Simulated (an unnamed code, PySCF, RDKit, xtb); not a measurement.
# Solving C2H2AlO, step by step, part 2 of 2

Only the formula C2H2AlO is given (odd number of electrons). Aim: find the structure of lowest free energy at 298.15 K, then its properties.

xtb, the unnamed code and PySCF; isolated molecules. Earlier steps stand in the parts before.

## (10) c725a at MP2/def2-TZVPP

input.yaml reads:

```yaml
crystal:
  periodic: [false, false, false]
  atoms:
    - {symbol: C, position_ang: [-2.362768, 0.683083, 1.884195]}
    - {symbol: C, position_ang: [-1.787609, 1.547453, 1.009728]}
    - {symbol: Al, position_ang: [-1.227471, -0.554429, 0.923526]}
    - {symbol: O, position_ang: [-0.891158, 1.055528, 0.125139]}
    - {symbol: H, position_ang: [-3.096251, 0.915237, 2.652208]}
    - {symbol: H, position_ang: [-1.975978, 2.633183, 0.940033]}
basis:
  gaussian: {orbitals: def2-TZVPP}
magnetization: {spin_polarized: true, initial_magnetization: 1}
correlation: {method: mp2, frozen_orbitals: {H: 0, Al: 5, C: 1, O: 1}}
```

Command:

```console
$ dft run input.yaml --threads 1 --pin off --max-ram 2610MiB --events-out events.jsonl --progress --plain --runs-dir runs
```

Standard output, shortened:

```text
Warning: RAYON_NUM_THREADS=1 ignored (pool sized by the plan → 1); use --threads N
Functional definition: HF
  name "HF"
[...]
1004 factors; integrals over basis functions are off by at most 8.2e-4 eV
[...]
mean field -10713.35816586 eV, -393.7086508205 hartree, gradient 2.6e-6 eV, S^2 0.779026; 4 other end points of the search recorded, 0 dependent functions left out
8 core orbitals not correlated: weight in the atoms' cores, before any rotation towards them, 1.000 or more for the frozen orbitals, at most 0.000 for the correlated occupied ones
reference -10713.35816586 eV, -393.7086508205 hartree; 10, 9 occupied and 145, 146 virtual orbitals, 1004 factors
second order -16.19821052 eV of doubles, -0.00000000 eV of singles
Total energy: -10729.55637639 eV, -394.3039240777 hartree
```

It took 31 s on 1 thread of Intel Xeon at 2.50GHz (Skylake/Cascade Lake), shared host.

## (11) c899 at CCSD(T)/def2-SVP

input.yaml reads:

```yaml
crystal:
  periodic: [false, false, false]
  atoms:
    - {symbol: C, position_ang: [-0.239934, 1.068300, -1.380866]}
    - {symbol: C, position_ang: [-0.025503, 0.529623, -0.304388]}
    - {symbol: Al, position_ang: [0.332813, -0.146007, 1.462613]}
    - {symbol: O, position_ang: [0.342455, -1.827544, 1.748499]}
    - {symbol: H, position_ang: [0.177415, -2.492614, 1.074676]}
    - {symbol: H, position_ang: [-0.429946, 1.533213, -2.332976]}
basis:
  gaussian:
    orbitals: def2-SVP
correlation:
  method: ccsd_t
  frozen_orbitals: {H: 0, Al: 5, C: 1, O: 1}
magnetization:
  spin_polarized: true
  initial_magnetization: 1
scf:
  omitted_lower_state_checks: [cluster_reference]
```

Command:

```console
$ dft run input.yaml --threads 1 --pin off --max-ram 2610MiB --events-out events.jsonl --progress --plain --runs-dir runs
```

Standard output, shortened:

```text
Warning: RAYON_NUM_THREADS=1 ignored (pool sized by the plan → 1); use --threads N
[... 2 set-up lines as earlier in the session ...]
[...]
682 factors; integrals over basis functions are off by at most 1.2e-3 eV
[...]
mean field -10706.53816945 eV, -393.4580205751 hartree, gradient 1.9e-6 eV, S^2 0.755776; 2 other end points of the search recorded, 0 dependent functions left out
8 core orbitals not correlated: weight in the atoms' cores, before any rotation towards them, 1.000 or more for the frozen orbitals, at most 0.000 for the correlated occupied ones
reference -10706.53816945 eV, -393.4580205751 hartree; 10, 9 occupied and 52, 53 virtual orbitals, 682 factors
second order -12.94047707 eV of doubles, -0.00000000 eV of singles
cycle   1  -12.96308326 eV  change   -2.3e-2 eV  update   1.0e-1
[...]
cycle  11  -13.47163749 eV  change    7.9e-7 eV  update   1.9e-5
perturbative correction -0.47994156 eV, -0.0176375270 hartree
Total energy: -10720.48974850 eV, -393.9707316484 hartree
Checks for a lower state left out: cluster_reference
```

It took 14 s on 1 thread of Intel Xeon at 2.50GHz (Skylake/Cascade Lake), shared host.

## (12) Free energies and the winner

Energies in kcal/mol from c899; G adds the thermal terms to the CCSD(T)/def2-SVP + MP2/def2-TZVPP - MP2/def2-SVP energy. The columns left of the relaxed level are at the tight-binding geometries.

```
label               SMILES     spin  GFN2-xTB  HF/STO-3G  r2SCAN-D4/def2-SVP  PBE0-D3(BJ)/def2-SVP  HF/def2-SVP  MP2/def2-SVP  CCSD(T)/def2-SVP + MP2/def2-TZVPP - MP2/def2-SVP     G  share at equilibrium     T1
 c899        C#[C][Al][OH]  doublet       0.0        0.0                 0.0                   0.0          0.0           0.0                                               0.0   0.0               100.0 %  0.017
c725a  [CH]1[CH][Al][O]1 ‡  doublet       3.8      -26.1                -4.0                  -3.9         11.6           9.2                                               9.3  12.0               < 0.1 %  0.023
c706a         C=[C][O][Al]  doublet      15.9      -23.2                 5.6                   4.3          7.8          23.5                                              19.1  20.1               < 0.1 %  0.033
```

‡ marks the bonded skeleton alone, with all bonds drawn single: no Lewis structure was assigned that passes a check against the bond lengths.

Lowest found: c899, `C#[C][Al][OH]`, a doublet of point group Cs. Bond lengths: C1–C2 1.223 Å, C2–Al3 1.925 Å, Al3–O4 1.706 Å, O4–H5 0.961 Å, C1–H6 1.076 Å. Angles: C1–C2–Al3 174.4°, C2–Al3–O4 120.1°, C2–C1–H6 179.4°, Al3–O4–H5 124.3°.

```xyz
6

C    -0.2399    1.0683   -1.3809
C    -0.0255    0.5296   -0.3044
Al    0.3328   -0.1460    1.4626
O     0.3425   -1.8275    1.7485
H     0.1774   -2.4926    1.0747
H    -0.4299    1.5332   -2.3330
```

## (13) Density, orbitals and dipole (PBE0/def2-TZVPD)

input.yaml reads:

```yaml
crystal:
  periodic: [false, false, false]
  atoms:
    - symbol: C
      position_ang: [-0.239934, 1.068300, -1.380866]
    - symbol: C
      position_ang: [-0.025503, 0.529623, -0.304388]
    - symbol: Al
      position_ang: [0.332813, -0.146007, 1.462613]
    - symbol: O
      position_ang: [0.342455, -1.827544, 1.748499]
    - symbol: H
      position_ang: [0.177415, -2.492614, 1.074676]
    - symbol: H
      position_ang: [-0.429946, 1.533213, -2.332976]
basis:
  gaussian:
    orbitals: def2-TZVPD
total_charge: 0
magnetization:
  spin_polarized: true
  initial_magnetization: 1
hamiltonian:
  xc: {name: PBE0}
output:
  forces: true
  orbitals: {seedname: orbitals}
```

Command:

```console
$ dft run input.yaml --threads 1 --pin off --max-ram 2610MiB --events-out events.jsonl --progress --plain --runs-dir runs
```

Standard output, shortened:

```text
Warning: RAYON_NUM_THREADS=1 ignored (pool sized by the plan → 1); use --threads N
[... 2 set-up lines as earlier in the session ...]
[...]
928 factors; their error is unknown
[...]
mean field -10743.11890788 eV, -394.8023379170 hartree, gradient 4.9e-5 eV, S^2 0.751564; 0 other end points of the search recorded, 0 dependent functions left out
[...]
reference -10743.11894405 eV, -394.8023392463 hartree; 18, 17 occupied and 157, 158 virtual orbitals, 928 factors
Total energy: -10743.11894405 eV, -394.8023392463 hartree
Atom 0 at    -0.239934     1.068300    -1.380866 Å, force     0.123234    -0.301212     0.617444 eV/Å
Atom 1 at    -0.025503     0.529623    -0.304388 Å, force    -0.160301     0.409817    -0.805580 eV/Å
Atom 2 at     0.332813    -0.146007     1.462613 Å, force    -0.027579    -0.208484    -0.098798 eV/Å
Atom 3 at     0.342455    -1.827544     1.748499 Å, force    -0.023259     0.113142    -0.124509 eV/Å
Atom 4 at     0.177415    -2.492614     1.074676 Å, force     0.025645     0.144789     0.098699 eV/Å
Atom 5 at    -0.429946     1.533213    -2.332976 Å, force     0.062261    -0.158052     0.312744 eV/Å
Dipole moment:    -0.053391     0.070849    -0.258921 e Å
```

Run time: 26 s. Hardware: 1 thread of Intel Xeon at 2.50GHz (Skylake/Cascade Lake), shared host.

## (14) Frequencies after a tight-binding relaxation (GFN2-xTB)

start.xyz reads:

```xyz
6
c899
C     -0.239934     1.068300    -1.380866
C     -0.025503     0.529623    -0.304388
Al     0.332813    -0.146007     1.462613
O      0.342455    -1.827544     1.748499
H      0.177415    -2.492614     1.074676
H     -0.429946     1.533213    -2.332976
```

Command:

```console
$ xtb start.xyz --gfn 2 --ohess tight --uhf 1
```

Standard output, shortened:

```text
* xtb version 6.7.1
[...]
          :  # basis functions                  24          :
[...]
          :  # electrons                        19          :
[...]
          :  Hamiltonian                  GFN2-xTB          :
[...]
          :  net charge                          0          :
          :  unpaired electrons                  1          :
[...]
   *** convergence criteria satisfied after 13 iterations ***
[...]
   *** GEOMETRY OPTIMIZATION CONVERGED AFTER 34 ITERATIONS ***
[...]
   *** convergence criteria satisfied after 3 iterations ***
[...]
         ::                     SUMMARY                     ::
         :::::::::::::::::::::::::::::::::::::::::::::::::::::
         :: total energy             -10.364238170077 Eh    ::
         :: gradient norm              0.000137876995 Eh/a0 ::
         :: HOMO-LUMO gap              2.587469117129 eV    ::
         ::.................................................::
         :: SCC energy               -10.535049478480 Eh    ::
         :: -> isotropic ES            0.036078283948 Eh    ::
         :: -> anisotropic ES          0.003376269797 Eh    ::
         :: -> anisotropic XC          0.004382297914 Eh    ::
         :: -> dispersion             -0.002514732923 Eh    ::
         :: repulsion energy           0.170811308404 Eh    ::
         :: add. restraining           0.000000000000 Eh    ::
         :: total charge               0.000000000000 e     ::
         :::::::::::::::::::::::::::::::::::::::::::::::::::::
[...]
        10        1.0000           -0.2951536              -8.0315 (HOMO)
        11                         -0.2000659              -5.4441 (LUMO)
[...]
     #   Z          covCN         q      C6AA      α(0)
     1   6 C        1.910    -0.071    33.029     9.281
     2   6 C        1.818    -0.137    35.058     9.567
     3  13 Al       1.573     0.311   197.180    34.503
     4   8 O        1.541    -0.459    22.105     6.343
     5   1 H        0.806     0.297     0.729     1.341
     6   1 H        0.928     0.058     2.219     2.329
[...]
          | TOTAL ENERGY              -10.364238170077 Eh   |
          | TOTAL ENTHALPY            -10.327375833566 Eh   |
          | TOTAL FREE ENERGY         -10.364103024401 Eh   |
          | GRADIENT NORM               0.000137885496 Eh/α |
[...]
```

## (15) Electronic excitations (TD-B3LYP/def2-SVPD)

run.py reads:

```python
from pyscf import gto, dft, tdscf

system = gto.M(
    atom='''
C     -0.239934     1.068300    -1.380866
C     -0.025503     0.529623    -0.304388
Al     0.332813    -0.146007     1.462613
O      0.342455    -1.827544     1.748499
H      0.177415    -2.492614     1.074676
H     -0.429946     1.533213    -2.332976
''',
    charge=0,
    verbose=3,
    spin=1,
    basis='def2-svpd',
    max_memory=1860,
)

mf = dft.UKS(system, xc='b3lyp')
mf = mf.density_fit(auxbasis='def2-universal-jkfit')
mf.max_cycle = 100
mf.grids.level = 2
mf.kernel()
if not mf.converged:
    mf = mf.newton().run(mf.mo_coeff, mf.mo_occ)

etot = mf.e_tot
print('E(%s) = %.9f' % ('B3LYP', etot))

td = mf.TDA()
td.nstates = 5
td.kernel()
td.analyze()
roots = td.e * 27.211386
osc = td.oscillator_strength()
print('state   eV      nm      f')
for i, (w, f) in enumerate(zip(roots, osc), 1):
    print('%3d %9.4f %8.1f %9.5f' % (i, w, 1239.842 / w, f))
```

Command:

```console
$ OMP_NUM_THREADS=1 python run.py
```

Standard output:

```text
WARN: HOMO -0.170975017065027 >= LUMO -0.170975017065027

converged SCF energy = -394.863897858758  <S^2> = 0.75115452  2S+1 = 2.0011542
E(B3LYP) = -394.863897859
Excitation energies (eV)
[2.93434217 4.05581702 4.12764052 4.17908714 4.5604295 ]

** Excitation energies and oscillator strengths **
state   eV      nm      f
  1    2.9343    422.5   0.04765
  2    4.0558    305.7   0.00273
  3    4.1276    300.4   0.00098
  4    4.1791    296.7   0.06729
  5    4.5604    271.9   0.00042
```

The roots found:

```
excited state  energy (eV)  strength
            1        2.934    0.0476
            2        4.056    0.0027
            3        4.128    0.0010
            4        4.179    0.0673
            5        4.560    0.0004
```

## (16) The cation at the same geometry (PBE0/def2-TZVPD)

input.yaml reads:

```yaml
crystal:
  periodic: [false, false, false]
  atoms:
    - {symbol: C, position_ang: [-0.239934, 1.068300, -1.380866]}
    - {symbol: C, position_ang: [-0.025503, 0.529623, -0.304388]}
    - {symbol: Al, position_ang: [0.332813, -0.146007, 1.462613]}
    - {symbol: O, position_ang: [0.342455, -1.827544, 1.748499]}
    - {symbol: H, position_ang: [0.177415, -2.492614, 1.074676]}
    - {symbol: H, position_ang: [-0.429946, 1.533213, -2.332976]}
basis:
  gaussian:
    orbitals: def2-TZVPD
total_charge: 1
hamiltonian:
  xc: {name: PBE0}
```

Command:

```console
$ dft run input.yaml --threads 1 --pin off --max-ram 2610MiB --events-out events.jsonl --progress --plain --runs-dir runs
```

Standard output:

```text
Warning: RAYON_NUM_THREADS=1 ignored (pool sized by the plan → 1); use --threads N
[... 2 set-up lines as earlier in the session ...]
  parameter a = 0.25
  parameter kappa = 0.804
  parameter beta = 0.06672455060314922
  exchange = (1 - a)*pbe_x(kappa = kappa, mu = beta*pi^2/3) + a*exact_x
  correlation = pbe_c(beta = beta)
928 factors; their error is unknown
mean field evaluation 1: about -10714.5639 eV, gradient 1.0e2 eV
mean field evaluation 2: about -10611.5800 eV, gradient 2.0e2 eV
mean field evaluation 4: about -10732.9658 eV, gradient 2.8e1 eV
mean field evaluation 8: about -10734.8002 eV, gradient 1.3e-1 eV
mean field evaluation 16: about -10734.8204 eV, gradient 3.0e-4 eV
mean field -10734.82037966 eV, -394.4973726298 hartree, gradient 7.3e-5 eV, S^2 0.000000; 0 other end points of the search recorded, 0 dependent functions left out
reference -10734.82041374 eV, -394.4973738824 hartree; 17, 17 occupied and 158, 158 virtual orbitals, 928 factors
Total energy: -10734.82041374 eV, -394.4973738824 hartree
```

Wall time 11 s (1 thread of Intel Xeon at 2.50GHz (Skylake/Cascade Lake), shared host).

Difference from the parent: 8.30 eV. Only this spin of the product was run; a higher spin can lie lower.

## (17) The anion at the same geometry (PBE0/def2-TZVPD)

input.yaml, as its differences from that of step 16:

```diff
@@ -12,4 +12,6 @@
     orbitals: def2-TZVPD
-total_charge: 1
+total_charge: -1
 hamiltonian:
-  xc: {name: PBE0}
+  xc: pbe0
+scf:
+  lower_state_search: "off"
```

Command:

```console
$ dft run input.yaml --threads 1 --pin off --max-ram 2610MiB --events-out events.jsonl --progress --plain --runs-dir runs
```

Standard output, shortened:

```text
Warning: RAYON_NUM_THREADS=1 ignored (pool sized by the plan → 1); use --threads N
[... 2 set-up lines as earlier in the session ...]
[...]
928 factors; their error is unknown
[...]
mean field -10744.05969737 eV, -394.8369112933 hartree, gradient 1.8e-6 eV, S^2 0.000000; 0 other end points of the search recorded, 0 dependent functions left out
reference -10744.05973229 eV, -394.8369125765 hartree; 18, 18 occupied and 157, 157 virtual orbitals, 928 factors
Total energy: -10744.05973229 eV, -394.8369125765 hartree
Checks for a lower state left out: stability, starts, cluster_reference, orbital_swaps, neighbouring_geometries, increment
```

Run time: 6.9 s. Hardware: 1 thread of Intel Xeon at 2.50GHz (Skylake/Cascade Lake), shared host.

Parent less the species with the added electron: 0.94 eV.

## (18) The quartet at the same geometry (PBE0/def2-TZVPD)

input.yaml, as its differences from that of step 17:

```diff
@@ -1 +1,4 @@
+basis:
+  gaussian:
+    orbitals: def2-TZVPD
 crystal:
@@ -9,9 +12,6 @@
     - {symbol: H, position_ang: [-0.429946, 1.533213, -2.332976]}
-basis:
-  gaussian:
-    orbitals: def2-TZVPD
-total_charge: -1
+magnetization:
+  spin_polarized: true
+  initial_magnetization: 3
 hamiltonian:
-  xc: pbe0
-scf:
-  lower_state_search: "off"
+  xc: {name: PBE0}
```

Command:

```console
$ dft run input.yaml --threads 1 --pin off --max-ram 2610MiB --events-out events.jsonl --progress --plain --runs-dir runs
```

Standard output, shortened:

```text
Warning: RAYON_NUM_THREADS=1 ignored (pool sized by the plan → 1); use --threads N
[... 7 set-up lines as earlier in the session ...]
928 factors; their error is unknown
mean field evaluation 1: about -10728.0276 eV, gradient 4.9e1 eV
mean field evaluation 2: about -10709.0048 eV, gradient 8.1e1 eV
mean field evaluation 4: about -10737.8675 eV, gradient 8.4e0 eV
mean field evaluation 8: about -10738.2838 eV, gradient 7.8e-2 eV
mean field evaluation 16: about -10738.3014 eV, gradient 4.1e-2 eV
mean field evaluation 32: about -10738.7117 eV, gradient 3.9e-4 eV
mean field -10738.71165401 eV, -394.6403743245 hartree, gradient 7.4e-6 eV, S^2 3.756956; 2 other end points of the search recorded, 0 dependent functions left out
reference -10738.71169130 eV, -394.6403756951 hartree; 19, 16 occupied and 156, 159 virtual orbitals, 928 factors
Total energy: -10738.71169130 eV, -394.6403756951 hartree
```

It took 1.7 min on 1 thread of Intel Xeon at 2.50GHz (Skylake/Cascade Lake), shared host; peak memory 0.52 GiB.

It lies 4.41 eV above the doublet.

## (19) Stability of the SCF solution (PBE0/def2-SVP)

run.py reads:

```python
from pyscf import gto, dft

mol = gto.Mole()
mol.atom = '''
C       -0.239934       1.068300      -1.380866
C       -0.025503       0.529623      -0.304388
Al       0.332813      -0.146007       1.462613
O        0.342455      -1.827544       1.748499
H        0.177415      -2.492614       1.074676
H       -0.429946       1.533213      -2.332976
'''
mol.charge = 0
mol.basis = 'def2-svp'
mol.max_memory = 1860
mol.spin = 1
mol.verbose = 3
mol.build()

mf = dft.UKS(mol, xc='pbe0')
mf = mf.density_fit(auxbasis='def2-universal-jkfit')
mf.max_cycle = 100
mf.grids.level = 3
mf.kernel()
if not mf.converged:
    mf = mf.newton().run(mf.mo_coeff, mf.mo_occ)

etot = mf.e_tot
print('E(%s) = %.9f' % ('PBE0', etot))
mo_i, mo_e, stable_i, stable_e = mf.stability(internal=True, external=True, return_status=True)
print('stable: internal', stable_i, 'external', stable_e)
```

Command:

```console
$ OMP_NUM_THREADS=1 python run.py
```

Standard output:

```text
WARN: HOMO -0.170582229266381 >= LUMO -0.170582229266381

converged SCF energy = -394.531399250946  <S^2> = 0.7516099  2S+1 = 2.0016092
E(PBE0) = -394.531399251
<class 'pyscf.df.df_jk.DFUKS'> wavefunction is stable in the internal stability analysis
<class 'pyscf.df.df_jk.DFUKS'> wavefunction is stable in the real -> complex stability analysis
<class 'pyscf.df.df_jk.DFUKS'> wavefunction has an UHF/UKS -> GHF/GKS instability
stable: internal True external False
```

The stability test raises a flag; for an open shell a flag towards a general spinor solution can be the free rotation of the spin.

## (20) Summary of results

What follows sums up all 2 parts.

| quantity | value |
| --- | --- |
| lowest structure found | C#[C][Al][OH], doublet, Cs |
| next finalist | [CH]1[CH][Al][O]1 ‡, doublet, 12.0 kcal/mol higher in G |
| share at equilibrium, among the finalists | 100.0 % |
| funnel | 78 starts, 44 minima at GFN2-xTB, 7 screening runs, 4 relaxed, 3 ranked |
| harmonic wavenumbers, lowest and highest (PBE0-D3(BJ)/def2-SVP) | 118 and 3939 cm⁻¹ |
| rotational constants, same geometry | 0.9587, 0.09936, 0.09003 cm⁻¹ |
| dipole moment (PBE0/def2-TZVPD) | 1.31 D |
| HOMO energy (highest over α and β) (PBE0/def2-TZVPD) | -6.10 eV |
| LUMO energy (lowest over α and β) (PBE0/def2-TZVPD) | -2.48 eV |
| lowest excitation (TD-B3LYP/def2-SVPD) | 2.93 eV (f = 0.048) |
| strongest of the states computed, same level | 4.18 eV (f = 0.067) |
| vertical ionisation energy (to the singlet cation) | 8.30 eV |
| vertical electron affinity | 0.94 eV |
| vertical quartet less doublet | +4.41 eV |

What this shows: The search ends on `C#[C][Al][OH]`. The margin of 12.0 kcal/mol over the next finalist is beyond the usual error of the last level; it says nothing of structures that weren't ranked. HF/def2-SVP and MP2/def2-SVP already put its bonding pattern lowest among the structures in one piece; GFN2-xTB favours the doublet C#C[O][AlH] (c516a, not a finalist); HF/STO-3G, r2SCAN-D4/def2-SVP and PBE0-D3(BJ)/def2-SVP favour the doublet [CH]1[CH][Al][O]1 ‡. The stability test raises a flag; for an open shell a flag towards a general spinor solution can be the free rotation of the spin. The search is not exhaustive (a finite list of starts, one conformer a finalist), so a lower isomer can't be ruled out. Patterns outside the rules of the enumeration were met only by chance.

‡ marks the bonded skeleton alone, with all bonds drawn single: no Lewis structure was assigned that passes a check against the bond lengths.
